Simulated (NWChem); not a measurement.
C₃H₅F; SMILES FC1CC1

```xyz
9

F     -0.1765     1.4604     0.0000
C      0.4762     0.2535     0.0000
C     -0.1399    -0.8803    -0.7616
C     -0.1399    -0.8803     0.7616
H      1.5730     0.3837     0.0000
H      0.5178    -1.5764    -1.3053
H     -1.0993    -0.6662    -1.2576
H     -1.0993    -0.6662     1.2576
H      0.5178    -1.5764     1.3053
```
Atoms are numbered in this order, from 1.

Computed with NWChem. Pople sets run with spherical d functions. Coordinates come from a PBE-D3(BJ)/def2-SVP optimisation. Total energies compare along this basis series because the functional is fixed.

| level | basis functions | energy (Ha) | highest occupied level (eV) | orbital gap (eV) | dipole (D) |
|---|---|---|---|---|---|
| TPSS/STO-3G | 25 | -214.3142 | -3.08 | 9.59 | 0.66 |
| TPSS/3-21G | 46 | -215.9602 | -6.28 | 8.31 | 1.45 |
| TPSS/6-31G* | 66 | -217.1489 | -6.33 | 8.07 | 1.45 |
| TPSS/6-31+G* | 82 | -217.1645 | -6.74 | 6.96 | 1.81 |
| TPSS/6-311G** | 102 | -217.2151 | -6.64 | 7.53 | 1.59 |
| TPSS/6-311++G** | 123 | -217.2218 | … | … | 1.82 |

### Question
Some entries are withheld; supply them.

### Answer

- TPSS/6-311++G**, highest occupied level (eV): -6.82
- TPSS/6-311++G**, orbital gap (eV): 6.56
